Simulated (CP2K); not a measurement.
# CH6BBrSi (SMILES B[SiH](C)Br) at MNDO

What is the vertical electron affinity of CH6BBrSi at MNDO? 

The calculation is run with CP2K 2026.2.

1 further run of the same task is left out (set aside as unsound or not needed).

### Step 1. Starting point

CH6BBrSi has 10 atoms, charge 0, and is taken as a singlet. SMILES: `B[SiH](C)Br`. The coordinates come from a GFN2-xTB relaxation.

Bond lengths: B1–Si2 1.949 Å, Si2–C3 1.904 Å, Si2–Br4 2.272 Å, B1–H5 1.168 Å, B1–H6 1.170 Å, Si2–H7 1.469 Å, C3–H8 1.088 Å, C3–H9 1.087 Å, C3–H10 1.087 Å. Some angles: B1–Si2–C3 116.5°, B1–Si2–Br4 105.3°, C3–Si2–Br4 104.4°, B1–Si2–H7 120.9°, C3–Si2–H7 107.1°, Br4–Si2–H7 100.0°, Si2–B1–H5 121.6°, Si2–B1–H6 121.2°, Si2–C3–H8 111.3°, Si2–C3–H9 111.6°.

### Step 2. A single-point energy at MNDO

gas.inp

```
&force_eval
    method Quickstep
    &dft
        ! Quickstep
        &qs
            method MNDO
            eps_default 1.0E-10
            &se
                &coulomb
                    cutoff [angstrom] 50
                    rc_range [angstrom] 0
                &end coulomb
                &exchange
                    cutoff [angstrom] 50
                    rc_range [angstrom] 0
                &end exchange
            &end se
        &end qs
        &poisson
            periodic NONE
            poisson_solver ANALYTIC
        &end poisson
        &scf
            scf_guess ATOMIC
            eps_scf 1.0E-07
            max_scf 80
            &diagonalization
                algorithm STANDARD
            &end diagonalization
            &mixing
                method DIRECT_P_MIXING
                alpha 0.4
            &end mixing
        &end scf
        ! extra output
        &print
            &moments
                periodic F
                reference COM
                max_moment 1
            &end moments
            &mo ON
                energies T
                occupation_numbers T
                ndigits 6
                &each
                    qs_scf 0
                &end each
                add_last NUMERIC
            &end mo
            &hirshfeld OFF
            &end hirshfeld
        &end print
    &end dft
    ! atoms, cell and kinds
    &subsys
        ! vacuum box
        &cell
            abc 19.4 20.2 19.4
            periodic NONE
        &end cell
        &coord
            B      8.833085    11.293895     9.213925
            Si     9.916455     9.683395     9.034845
            C     10.646935     8.969385    10.641295
            Br     8.486545     8.077675     8.301015
            H      8.949375    12.193885     8.478895
            H      8.003875    11.378935    10.034295
            H     10.959245     9.585435     8.004355
            H      9.876485     8.826645    11.395645
            H     11.120705     8.006115    10.471505
            H     11.396125     9.637495    11.057785
        &end coord
    &end subsys
&end force_eval

&global
    project_name gas
    run_type ENERGY
    print_level MEDIUM
&end global
```

The run is started by

```bash
OMP_NUM_THREADS=1 cp2k.psmp gas.inp > gas.out
```

Standard output:

```text
CP2K| version string:                                       CP2K version 2026.2
[...]
 GLOBAL| Method name                                                        CP2K
[...]
 GLOBAL| Run type                                                         ENERGY
[...]
                             - Atoms:                                         10
[...]
                             - Spherical basis functions:                     22
[...]
 Number of electrons:                                                         24
[...]
     1 P_Mix/Diag. 0.40E+00    0.0     0.76764574       -21.2093115578 -2.12E+01
[...]
    20 DIIS/Diag.  0.47E-07    0.0     0.00000009       -26.4153209943 -4.26E-14
  *** SCF run converged in    20 steps ***
  Core-core repulsion energy [eV]:                           1218.18781848691788
  Core Hamiltonian energy [eV]:                             -1128.41382480253174
  Two-electron integral energy [eV]:                        -1617.14286591034147
  Electronic energy [eV]:                                   -1936.98525775770213
  Total energy [eV]:                                         -718.79743927078459
  Atomic reference energy [eV]:                               718.48580410742954
  Heat of formation [kcal/mol]:                                -7.18647816003367
[...]
 SE_DIPOLE| Moment [Debye]         -2.17725518      -2.60380368      -1.31442940
 SE_DIPOLE| Derivative [a.u.]       0.00000000       0.00000000       0.00000000
 ENERGY| Total FORCE_EVAL ( QS ) energy [hartree]            -26.415320994327082
[...]
```

Run time: 0.88 s. Hardware: 1 thread of AMD EPYC 9R45 (Zen 5), shared host; peak memory 0.19 GiB.

### Step 3. The doublet anion, same level

job.inp

```
&FORCE_EVAL
  METHOD Quickstep
  &DFT
    CHARGE -1
    MULTIPLICITY 2
    UKS T
    &QS
      METHOD MNDO
      EPS_DEFAULT 1.0E-10
      &SE
        &COULOMB
          CUTOFF [angstrom] 50
          RC_RANGE [angstrom] 0
        &END
        &EXCHANGE
          CUTOFF [angstrom] 50
          RC_RANGE [angstrom] 0
        &END
      &END
    &END
    &POISSON
      PERIODIC NONE
      POISSON_SOLVER ANALYTIC
    &END
    &SCF
      SCF_GUESS ATOMIC
      EPS_SCF 1.0E-07
      MAX_SCF 100
      ADDED_MOS 2
      &DIAGONALIZATION
        ALGORITHM STANDARD
      &END
      &MIXING
        METHOD DIRECT_P_MIXING
        ALPHA 0.4
      &END
    &END
    &PRINT
      &MOMENTS
        PERIODIC F
        REFERENCE COM
        MAX_MOMENT 1
      &END
      &MO ON
        ENERGIES T
        OCCUPATION_NUMBERS T
        NDIGITS 6
        &EACH
          QS_SCF 0
        &END
        ADD_LAST NUMERIC
      &END
      &HIRSHFELD OFF
      &END
    &END
  &END
  &SUBSYS
    &CELL
      ABC 19.4 20.2 19.4
      PERIODIC NONE
    &END
    &COORD
      B      8.833085    11.293895     9.213925
      Si     9.916455     9.683395     9.034845
      C     10.646935     8.969385    10.641295
      Br     8.486545     8.077675     8.301015
      H      8.949375    12.193885     8.478895
      H      8.003875    11.378935    10.034295
      H     10.959245     9.585435     8.004355
      H      9.876485     8.826645    11.395645
      H     11.120705     8.006115    10.471505
      H     11.396125     9.637495    11.057785
    &END
  &END
&END

&GLOBAL
  PROJECT job
  RUN_TYPE ENERGY
  PRINT_LEVEL MEDIUM
&END
```

The run is started by

```bash
OMP_NUM_THREADS=1 cp2k.psmp -i job.inp > job.out 2>&1
```

Standard output:

```text
CP2K| version string:                                       CP2K version 2026.2
[...]
 GLOBAL| Method name                                                        CP2K
[...]
 GLOBAL| Run type                                                         ENERGY
[...]
                             - Atoms:                                         10
[...]
                             - Spherical basis functions:                     22
[...]
 Number of electrons:                                                         13
[...]
     1 P_Mix/Diag. 0.40E+00    0.0     0.38117036       -21.3909572097 -2.14E+01
[...]
    78 DIIS/Diag.  0.58E-07    0.0     0.00000010       -26.4522612718 -1.14E-13
  *** SCF run converged in    78 steps ***
  Core-core repulsion energy [eV]:                           1218.18781848691788
  Core Hamiltonian energy [eV]:                             -1158.20984165268987
  Two-electron integral energy [eV]:                        -1559.56122435023735
  Electronic energy [eV]:                                   -1937.99045382780878
  Total energy [eV]:                                         -719.80263534089079
  Atomic reference energy [eV]:                               718.48580410742954
  Heat of formation [kcal/mol]:                               -30.36685205173143
[...]
 SE_DIPOLE| Moment [Debye]         -1.25169994       2.62498891      -0.21384976
 SE_DIPOLE| Derivative [a.u.]       0.00000000       0.00000000       0.00000000
 ENERGY| Total FORCE_EVAL ( QS ) energy [hartree]            -26.452261271800843
[...]
```

Run time: 0.98 s. Hardware: 1 thread of AMD EPYC 9R45 (Zen 5), shared host; peak memory 0.19 GiB.

### Step 4. Results

Level: MNDO.

| quantity | value |
| --- | --- |
| singlet CH6BBrSi: total energy | -26.41532 Eh |
| singlet CH6BBrSi: dipole moment | 3.64 D |
| singlet CH6BBrSi: HOMO energy | -11.03 eV |
| singlet CH6BBrSi: heat of formation | -7.2 kcal/mol |
| doublet anion: total energy | -26.45226 Eh |
| doublet anion: HOMO energy (highest over α and β) | -1.16 eV |
| doublet anion: LUMO energy (lowest over α and β) | 5.34 eV |
| doublet anion: heat of formation | -30.4 kcal/mol |
| vertical electron affinity (to the doublet anion) | 1.005 eV |

In words: At fixed nuclei the extra electron is bound by 1.01 eV (23 kcal/mol). A minimal valence basis can't be trusted even for the sign of an electron affinity.
